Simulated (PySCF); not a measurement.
# Te⁻: the SCF solver's settings, part 3 of 4

PySCF 2.14.0; each run moves one setting of the base script, with the edits that it forces. Earlier steps stand in the parts before.

## 5. DIIS space 20

Variant 3 changes DIIS space: default → 20.

Contents of input.py:

```python
from pyscf import gto, scf, mcscf

mol = gto.M(
    atom='Te 0 0 0',
    basis='cc-pvtz-dk',
    charge=-1,
    spin=1,
    verbose=4,
)
mf = scf.ROHF(mol)
mf = mf.sfx2c1e()
mf.diis_space = 20
mf.kernel()
mc = mcscf.CASCI(mf, 8, 9)
mc.kernel()
mc.analyze()
mf.dip_moment()
print('orbital energies (hartree):', mf.mo_energy[..., max(0, mol.nelec[1]-3):mol.nelec[0]+3].round(4))
```

Launch:

```bash
python input.py
```

Standard output:

```text
[... 26 set-up lines left out, the same as in an earlier log ...]
diis_space = 20
[... 12 set-up lines left out, the same as in an earlier log ...]
init E= -6790.62420817328
  HOMO = -0.242298003042319  LUMO = 0.245305776050064  gap/eV = 13.26837
cycle= 1 E= -6790.88256358641  delta_E= -0.258  |g|= 0.173  |ddm|= 0.808
  HOMO = 0.0911240551354449  LUMO = 0.486007109726958  gap/eV = 10.74532
cycle= 2 E= -6790.8971342673  delta_E= -0.0146  |g|= 0.0945  |ddm|= 0.766
  HOMO = 0.0600656608531309  LUMO = 0.469011101256446  gap/eV = 11.12797
cycle= 3 E= -6790.8985556756  delta_E= -0.00142  |g|= 0.00821  |ddm|= 0.125
  HOMO = 0.0531767579554496  LUMO = 0.464907638611565  gap/eV = 11.20377
cycle= 4 E= -6790.89859853223  delta_E= -4.29e-05  |g|= 0.00187  |ddm|= 0.0468
  HOMO = 0.0534351284351431  LUMO = 0.464968990653471  gap/eV = 11.19841
cycle= 5 E= -6790.89860173186  delta_E= -3.2e-06  |g|= 0.0003  |ddm|= 0.0109
  HOMO = 0.0534685718153873  LUMO = 0.464978935979005  gap/eV = 11.19777
cycle= 6 E= -6790.89860183536  delta_E= -1.03e-07  |g|= 3.75e-05  |ddm|= 0.00169
  HOMO = 0.0534695996272647  LUMO = 0.46497674176767  gap/eV = 11.19768
cycle= 7 E= -6790.89860183657  delta_E= -1.21e-09  |g|= 4.61e-06  |ddm|= 0.000189
  HOMO = 0.0534682796816437  LUMO = 0.464975339199475  gap/eV = 11.19768
cycle= 8 E= -6790.89860183657  delta_E= -5.46e-12  |g|= 2.67e-07  |ddm|= 1.57e-05
  HOMO = 0.0534681434563007  LUMO = 0.464975249596242  gap/eV = 11.19768
Extra cycle  E= -6790.89860183657  delta_E= 3.64e-12  |g|= 7.7e-08  |ddm|= 8.06e-07
converged SCF energy = -6790.89860183657

******** <class 'pyscf.mcscf.casci.CASCI'> ********
CAS (5e+4e, 8o), ncore = 22, nvir = 22
natorb = False
canonicalization = True
sorting_mo_energy = False
******** <class 'pyscf.fci.direct_spin1.FCISolver'> ********
max. cycles = 200
conv_tol = 1e-08
davidson only = False
linear dependence = 1e-12
level shift = 0.001
max iter space = 12
nroots = 1
pspace_size = 400
spin = None
Density matrix diagonal elements [1.9999914  1.99463196 1.99522079 1.99321238 0.99806314 0.00550173
 0.0039951  0.00938349]
CASCI converged
CASCI E = -6790.90815496557  E(CI) = -18.3817075236602  S^2 = 0.7500000
Natural occ [1.99999254 1.99881423 1.99463394 1.98972948 0.99814738 0.00927296
 0.00549861 0.00391086]
Natural orbital (expansion on meta-Lowdin AOs) in CAS space
               #1        #2        #3        #4        #5
0 Te 1s          0.00000  -0.00000  -0.00000   0.00000  -0.00000
0 Te 2s         -0.00000   0.00000   0.00003  -0.00000   0.00000
0 Te 3s          0.00000  -0.00000  -0.00005   0.00000   0.00000
0 Te 4s          0.00000  -0.00000  -0.00002   0.00000  -0.00000
0 Te 5s         -0.01452   0.00000   0.99893   0.00000  -0.00000
0 Te 6s          0.00053  -0.00000  -0.04109  -0.00000  -0.00000
0 Te 7s         -0.00017   0.00000   0.01384  -0.00000   0.00000
0 Te 2px         0.00000   0.00000  -0.00000   0.00000   0.00000
0 Te 2py        -0.00000  -0.00000   0.00000   0.00000  -0.00000
0 Te 2pz        -0.00000  -0.00000   0.00000   0.00000   0.00000
0 Te 3px        -0.00000  -0.00001   0.00000  -0.00001  -0.00000
0 Te 3py         0.00000   0.00000   0.00000  -0.00001   0.00001
0 Te 3pz         0.00000   0.00001  -0.00000  -0.00001  -0.00000
0 Te 4px        -0.00000   0.00058   0.00000   0.00053   0.00015
0 Te 4py        -0.00000  -0.00001   0.00000   0.00027  -0.00064
0 Te 4pz        -0.00000  -0.00056  -0.00000   0.00054   0.00017
0 Te 5px        -0.00000   0.71318  -0.00000   0.65659  -0.22565
0 Te 5py         0.00000  -0.01352   0.00000   0.33567   0.93869
0 Te 5pz         0.00000  -0.69447   0.00000   0.66775  -0.25000
0 Te 6px        -0.00000  -0.06660   0.00000  -0.06604   0.01575
0 Te 6py         0.00000   0.00125   0.00000  -0.03376  -0.06553
0 Te 6pz         0.00000   0.06481  -0.00000  -0.06716   0.01745
0 Te 7px        -0.00000   0.00991   0.00000   0.01054  -0.00113
0 Te 7py         0.00000  -0.00018   0.00000   0.00539   0.00471
0 Te 7pz         0.00000  -0.00963  -0.00000   0.01072  -0.00125
0 Te 3dxy        0.00001   0.00000   0.00000  -0.00000   0.00000
0 Te 3dyz       -0.00000   0.00000   0.00000  -0.00000  -0.00000
0 Te 3dz^2      -0.00002  -0.00000   0.00000  -0.00000  -0.00000
0 Te 3dxz        0.00001  -0.00000  -0.00000  -0.00000   0.00000
0 Te 3dx2-y2     0.00001   0.00000   0.00001  -0.00000  -0.00000
0 Te 4dxy       -0.31975   0.00000  -0.00552   0.00000  -0.00000
0 Te 4dyz        0.09552   0.00000   0.00042   0.00000  -0.00000
0 Te 4dz^2       0.70831   0.00000   0.00934  -0.00000  -0.00000
0 Te 4dxz       -0.50885  -0.00000  -0.00716   0.00000   0.00000
0 Te 4dx2-y2    -0.35748  -0.00000  -0.00690   0.00000  -0.00000
0 Te 5dxy        0.00066  -0.00000   0.00184   0.00000  -0.00000
0 Te 5dyz       -0.00024   0.00000   0.00203   0.00000   0.00000
0 Te 5dz^2      -0.00156  -0.00000   0.00199  -0.00000   0.00000
0 Te 5dxz        0.00111   0.00000  -0.00047  -0.00000   0.00000
0 Te 5dx2-y2     0.00072   0.00000   0.00360   0.00000   0.00000
0 Te 6dxy        0.00054  -0.00000   0.00149   0.00000  -0.00000
0 Te 6dyz       -0.00019   0.00000   0.00164   0.00000   0.00000
0 Te 6dz^2      -0.00128  -0.00000   0.00162  -0.00000   0.00000
0 Te 6dxz        0.00091   0.00000  -0.00038  -0.00000  -0.00000
0 Te 6dx2-y2     0.00059  -0.00000   0.00292  -0.00000   0.00000
0 Te 4f-3        0.00000  -0.00241   0.00000  -0.00458  -0.01299
0 Te 4f-2        0.00000  -0.00028   0.00000  -0.00372   0.00493
0 Te 4f-1        0.00000   0.00350  -0.00000  -0.00381  -0.00943
0 Te 4f+0       -0.00000   0.00248  -0.00000  -0.00237   0.00803
0 Te 4f+1       -0.00000  -0.00188  -0.00000  -0.00015   0.00227
0 Te 4f+2       -0.00000   0.00440  -0.00000  -0.00217   0.00966
0 Te 4f+3       -0.00000  -0.00495   0.00000  -0.00331   0.01112
               #6        #7        #8
0 Te 1s          0.00000   0.00001  -0.00000
0 Te 2s         -0.00000  -0.00001   0.00000
0 Te 3s          0.00000  -0.00001  -0.00000
0 Te 4s          0.00000  -0.00018  -0.00000
0 Te 5s          0.00000   0.04295  -0.00000
0 Te 6s          0.00000   0.91141  -0.00000
0 Te 7s         -0.00000  -0.40812   0.00000
0 Te 2px         0.00000   0.00000   0.00000
0 Te 2py         0.00000  -0.00000  -0.00000
0 Te 2pz         0.00000   0.00000   0.00000
0 Te 3px        -0.00001  -0.00000  -0.00000
0 Te 3py        -0.00000  -0.00000   0.00001
0 Te 3pz        -0.00001  -0.00000  -0.00000
0 Te 4px         0.00028   0.00000   0.00010
0 Te 4py         0.00014   0.00000  -0.00044
0 Te 4pz         0.00028  -0.00000   0.00012
0 Te 5px         0.06624  -0.00000  -0.01535
0 Te 5py         0.03386   0.00000   0.06385
0 Te 5pz         0.06735  -0.00000  -0.01701
0 Te 6px         0.62857  -0.00000  -0.21592
0 Te 6py         0.32143   0.00000   0.89822
0 Te 6pz         0.63957  -0.00000  -0.23922
0 Te 7px        -0.18942   0.00000   0.06583
0 Te 7py        -0.09686  -0.00000  -0.27386
0 Te 7pz        -0.19273   0.00000   0.07294
0 Te 3dxy       -0.00000  -0.00000   0.00000
0 Te 3dyz        0.00000  -0.00000   0.00000
0 Te 3dz^2      -0.00000  -0.00000   0.00000
0 Te 3dxz       -0.00000   0.00000  -0.00000
0 Te 3dx2-y2     0.00000  -0.00000   0.00000
0 Te 4dxy       -0.00000  -0.00089  -0.00000
0 Te 4dyz        0.00000  -0.00095   0.00000
0 Te 4dz^2      -0.00000  -0.00090  -0.00000
0 Te 4dxz        0.00000   0.00019   0.00000
0 Te 4dx2-y2     0.00000  -0.00173   0.00000
0 Te 5dxy        0.00000   0.00729  -0.00000
0 Te 5dyz        0.00000   0.00807   0.00000
0 Te 5dz^2      -0.00000   0.00802   0.00000
0 Te 5dxz       -0.00000  -0.00194   0.00000
0 Te 5dx2-y2    -0.00000   0.01428   0.00000
0 Te 6dxy        0.00000   0.00850  -0.00000
0 Te 6dyz        0.00000   0.00942   0.00000
0 Te 6dz^2      -0.00000   0.00935   0.00000
0 Te 6dxz       -0.00000  -0.00226   0.00000
0 Te 6dx2-y2    -0.00000   0.01666   0.00000
0 Te 4f-3       -0.00424  -0.00000  -0.00558
0 Te 4f-2       -0.00344   0.00000   0.00212
0 Te 4f-1       -0.00353   0.00000  -0.00405
0 Te 4f+0       -0.00219   0.00000   0.00345
0 Te 4f+1       -0.00014   0.00000   0.00097
0 Te 4f+2       -0.00201   0.00000   0.00415
0 Te 4f+3       -0.00307   0.00000   0.00477
<mo_coeff-mcscf|mo_coeff-hf>  1      1        1.00000000
<mo_coeff-mcscf|mo_coeff-hf>  2      2        1.00000000
<mo_coeff-mcscf|mo_coeff-hf>  3      3        1.00000000
<mo_coeff-mcscf|mo_coeff-hf>  4      4        0.96516291
<mo_coeff-mcscf|mo_coeff-hf>  5      5        0.96516291
<mo_coeff-mcscf|mo_coeff-hf>  6      6        1.00000000
<mo_coeff-mcscf|mo_coeff-hf>  7      7        1.00000000
<mo_coeff-mcscf|mo_coeff-hf>  8      8        0.51885798
<mo_coeff-mcscf|mo_coeff-hf>  8      9        0.85486045
<mo_coeff-mcscf|mo_coeff-hf>  9      8        0.85486045
<mo_coeff-mcscf|mo_coeff-hf>  9      9       -0.51885798
<mo_coeff-mcscf|mo_coeff-hf>  10     10       0.99994923
<mo_coeff-mcscf|mo_coeff-hf>  11     11       0.97201314
<mo_coeff-mcscf|mo_coeff-hf>  12     12       0.97201314
<mo_coeff-mcscf|mo_coeff-hf>  13     13       0.98928446
<mo_coeff-mcscf|mo_coeff-hf>  14     14       0.98924285
<mo_coeff-mcscf|mo_coeff-hf>  15     15       1.00000000
<mo_coeff-mcscf|mo_coeff-hf>  16     16       1.00000000
<mo_coeff-mcscf|mo_coeff-hf>  17     18       0.97349654
<mo_coeff-mcscf|mo_coeff-hf>  18     17       0.97349654
<mo_coeff-mcscf|mo_coeff-hf>  19     19       0.99996084
<mo_coeff-mcscf|mo_coeff-hf>  20     21       0.95487048
<mo_coeff-mcscf|mo_coeff-hf>  21     20       0.95487048
<mo_coeff-mcscf|mo_coeff-hf>  22     22       0.99996084
<mo_coeff-mcscf|mo_coeff-hf>  23     23       1.00000000
<mo_coeff-mcscf|mo_coeff-hf>  24     24       1.00000000
<mo_coeff-mcscf|mo_coeff-hf>  25     25       1.00000000
<mo_coeff-mcscf|mo_coeff-hf>  26     26       1.00000000
<mo_coeff-mcscf|mo_coeff-hf>  27     27       1.00000000
<mo_coeff-mcscf|mo_coeff-hf>  28     28       1.00000000
<mo_coeff-mcscf|mo_coeff-hf>  29     29       1.00000000
<mo_coeff-mcscf|mo_coeff-hf>  30     30       1.00000000
<mo_coeff-mcscf|mo_coeff-hf>  31     31       0.99999927
<mo_coeff-mcscf|mo_coeff-hf>  32     32       0.99999859
<mo_coeff-mcscf|mo_coeff-hf>  33     33       0.72539759
<mo_coeff-mcscf|mo_coeff-hf>  33     34      -0.68832886
<mo_coeff-mcscf|mo_coeff-hf>  34     33       0.68832898
<mo_coeff-mcscf|mo_coeff-hf>  34     34       0.72539763
<mo_coeff-mcscf|mo_coeff-hf>  35     35       0.92628072
<mo_coeff-mcscf|mo_coeff-hf>  36     36       0.92628041
<mo_coeff-mcscf|mo_coeff-hf>  37     37       0.99993197
<mo_coeff-mcscf|mo_coeff-hf>  38     38       0.89639847
<mo_coeff-mcscf|mo_coeff-hf>  38     39       0.44323931
<mo_coeff-mcscf|mo_coeff-hf>  39     38      -0.44323927
<mo_coeff-mcscf|mo_coeff-hf>  39     39       0.89639840
<mo_coeff-mcscf|mo_coeff-hf>  40     40       0.99344798
<mo_coeff-mcscf|mo_coeff-hf>  41     41       0.99338039
<mo_coeff-mcscf|mo_coeff-hf>  42     42      -0.56793420
<mo_coeff-mcscf|mo_coeff-hf>  42     43       0.82306867
<mo_coeff-mcscf|mo_coeff-hf>  43     42       0.82306861
<mo_coeff-mcscf|mo_coeff-hf>  43     43       0.56793416
<mo_coeff-mcscf|mo_coeff-hf>  44     44       0.99998748
<mo_coeff-mcscf|mo_coeff-hf>  45     45       0.56507364
<mo_coeff-mcscf|mo_coeff-hf>  45     46       0.82503957
<mo_coeff-mcscf|mo_coeff-hf>  46     45       0.82503947
<mo_coeff-mcscf|mo_coeff-hf>  46     46      -0.56507358
<mo_coeff-mcscf|mo_coeff-hf>  47     48       0.97982591
<mo_coeff-mcscf|mo_coeff-hf>  48     47       0.97981551
<mo_coeff-mcscf|mo_coeff-hf>  49     49       1.00000000
<mo_coeff-mcscf|mo_coeff-hf>  50     50       0.99932965
<mo_coeff-mcscf|mo_coeff-hf>  51     51       0.99932892
<mo_coeff-mcscf|mo_coeff-hf>  52     52       0.99999998
** Largest CI components **
  [alpha occ-orbitals] [beta occ-orbitals]            CI coefficient
  [0 1 2 3 4]          [0 1 2 3]                       0.994914738778
 ** Mulliken pop on meta-lowdin orthogonal AOs  **
 ** Mulliken pop  **
pop of  0 Te 1s           2.00000
pop of  0 Te 2s           2.00000
pop of  0 Te 3s           2.00000
pop of  0 Te 4s           2.00000
pop of  0 Te 5s           1.99081
pop of  0 Te 6s           0.00795
pop of  0 Te 7s           0.00130
pop of  0 Te 2px          2.00000
pop of  0 Te 2py          2.00000
pop of  0 Te 2pz          2.00000
pop of  0 Te 3px          2.00000
pop of  0 Te 3py          2.00000
pop of  0 Te 3pz          2.00000
pop of  0 Te 4px          2.00000
pop of  0 Te 4py          2.00000
pop of  0 Te 4pz          2.00000
pop of  0 Te 5px          1.92530
pop of  0 Te 5py          1.10410
pop of  0 Te 5pz          1.91362
pop of  0 Te 6px          0.02164
pop of  0 Te 6py          0.01067
pop of  0 Te 6pz          0.02169
pop of  0 Te 7px          0.00077
pop of  0 Te 7py          0.00046
pop of  0 Te 7pz          0.00078
pop of  0 Te 3dxy         2.00000
pop of  0 Te 3dyz         2.00000
pop of  0 Te 3dz^2        2.00000
pop of  0 Te 3dxz         2.00000
pop of  0 Te 3dx2-y2      2.00000
pop of  0 Te 4dxy         1.99999
pop of  0 Te 4dyz         1.99999
pop of  0 Te 4dz^2        1.99998
pop of  0 Te 4dxz         1.99998
pop of  0 Te 4dx2-y2      1.99998
pop of  0 Te 5dxy         0.00001
pop of  0 Te 5dyz         0.00001
pop of  0 Te 5dz^2        0.00002
pop of  0 Te 5dxz         0.00001
pop of  0 Te 5dx2-y2      0.00003
pop of  0 Te 6dxy         0.00001
pop of  0 Te 6dyz         0.00001
pop of  0 Te 6dz^2        0.00001
pop of  0 Te 6dxz         0.00001
pop of  0 Te 6dx2-y2      0.00002
pop of  0 Te 4f-3         0.00022
pop of  0 Te 4f-2         0.00005
pop of  0 Te 4f-1         0.00014
pop of  0 Te 4f+0         0.00009
pop of  0 Te 4f+1         0.00001
pop of  0 Te 4f+2         0.00014
pop of  0 Te 4f+3         0.00019
 ** Mulliken atomic charges  **
charge of    0Te =     -1.00000
Mulliken spin population analysis on meta-Lowdin AOs:
 ** Mulliken pop on meta-lowdin orthogonal AOs  **
 ** Mulliken pop  **
pop of  0 Te 1s           0.00000
pop of  0 Te 2s           0.00000
pop of  0 Te 3s          -0.00000
pop of  0 Te 4s          -0.00000
pop of  0 Te 5s           0.00014
pop of  0 Te 6s           0.00001
pop of  0 Te 7s          -0.00001
pop of  0 Te 2px          0.00000
pop of  0 Te 2py          0.00000
pop of  0 Te 2pz          0.00000
pop of  0 Te 3px          0.00000
pop of  0 Te 3py          0.00000
pop of  0 Te 3pz          0.00000
pop of  0 Te 4px          0.00000
pop of  0 Te 4py          0.00000
pop of  0 Te 4pz          0.00000
pop of  0 Te 5px          0.05256
pop of  0 Te 5py          0.87796
pop of  0 Te 5pz          0.06416
pop of  0 Te 6px         -0.00108
pop of  0 Te 6py          0.00661
pop of  0 Te 6pz         -0.00104
pop of  0 Te 7px         -0.00006
pop of  0 Te 7py          0.00025
pop of  0 Te 7pz         -0.00006
pop of  0 Te 3dxy         0.00000
pop of  0 Te 3dyz         0.00000
pop of  0 Te 3dz^2        0.00000
pop of  0 Te 3dxz         0.00000
pop of  0 Te 3dx2-y2      0.00000
pop of  0 Te 4dxy         0.00000
pop of  0 Te 4dyz        -0.00000
pop of  0 Te 4dz^2       -0.00000
pop of  0 Te 4dxz        -0.00000
pop of  0 Te 4dx2-y2      0.00000
pop of  0 Te 5dxy        -0.00000
pop of  0 Te 5dyz        -0.00000
pop of  0 Te 5dz^2       -0.00000
pop of  0 Te 5dxz        -0.00000
pop of  0 Te 5dx2-y2     -0.00000
pop of  0 Te 6dxy        -0.00000
pop of  0 Te 6dyz        -0.00000
pop of  0 Te 6dz^2       -0.00000
pop of  0 Te 6dxz        -0.00000
pop of  0 Te 6dx2-y2     -0.00000
pop of  0 Te 4f-3         0.00017
pop of  0 Te 4f-2         0.00002
pop of  0 Te 4f-1         0.00009
pop of  0 Te 4f+0         0.00006
pop of  0 Te 4f+1         0.00001
pop of  0 Te 4f+2         0.00009
pop of  0 Te 4f+3         0.00012
 ** Mulliken atomic charges  **
charge of    0Te =     51.00000
spop of 0 Te 1s         0.00000
spop of 0 Te 2s         0.00000
spop of 0 Te 3s        -0.00000
spop of 0 Te 4s        -0.00000
spop of 0 Te 5s         0.00014
spop of 0 Te 6s         0.00001
spop of 0 Te 7s        -0.00001
spop of 0 Te 2px        0.00000
spop of 0 Te 2py        0.00000
spop of 0 Te 2pz        0.00000
spop of 0 Te 3px        0.00000
spop of 0 Te 3py        0.00000
spop of 0 Te 3pz        0.00000
spop of 0 Te 4px        0.00000
spop of 0 Te 4py        0.00000
spop of 0 Te 4pz        0.00000
spop of 0 Te 5px        0.05256
spop of 0 Te 5py        0.87796
spop of 0 Te 5pz        0.06416
spop of 0 Te 6px       -0.00108
spop of 0 Te 6py        0.00661
spop of 0 Te 6pz       -0.00104
spop of 0 Te 7px       -0.00006
spop of 0 Te 7py        0.00025
spop of 0 Te 7pz       -0.00006
spop of 0 Te 3dxy       0.00000
spop of 0 Te 3dyz       0.00000
spop of 0 Te 3dz^2      0.00000
spop of 0 Te 3dxz       0.00000
spop of 0 Te 3dx2-y2    0.00000
spop of 0 Te 4dxy       0.00000
spop of 0 Te 4dyz      -0.00000
spop of 0 Te 4dz^2     -0.00000
spop of 0 Te 4dxz      -0.00000
spop of 0 Te 4dx2-y2    0.00000
spop of 0 Te 5dxy      -0.00000
spop of 0 Te 5dyz      -0.00000
spop of 0 Te 5dz^2     -0.00000
spop of 0 Te 5dxz      -0.00000
spop of 0 Te 5dx2-y2   -0.00000
spop of 0 Te 6dxy      -0.00000
spop of 0 Te 6dyz      -0.00000
spop of 0 Te 6dz^2     -0.00000
spop of 0 Te 6dxz      -0.00000
spop of 0 Te 6dx2-y2   -0.00000
spop of 0 Te 4f-3       0.00017
spop of 0 Te 4f-2       0.00002
spop of 0 Te 4f-1       0.00009
spop of 0 Te 4f+0       0.00006
spop of 0 Te 4f+1       0.00001
spop of 0 Te 4f+2       0.00009
spop of 0 Te 4f+3       0.00012
Mulliken atomic spins:
spin of  0Te =      1.00000
Dipole moment(X, Y, Z, Debye): -0.00000, -0.00000,  0.00000
orbital energies (hartree): [-0.4846 -0.0711 -0.0711  0.0535  0.465   0.5218  0.5313]
```

Wall time 3.9 s (1 thread, shared host).

Outcome: E(SCF) = -6790.898602 Eh (no change), 8 cycles, E(CAS) − E(SCF) = -0.00955 Eh.

Natural occupations of the active orbitals: 2.00, 2.00, 1.99, 1.99, 1.00, 0.01, 0.01, 0.00. All lie within 0.1 of a whole number.

(Continued in part 4 of 4.)
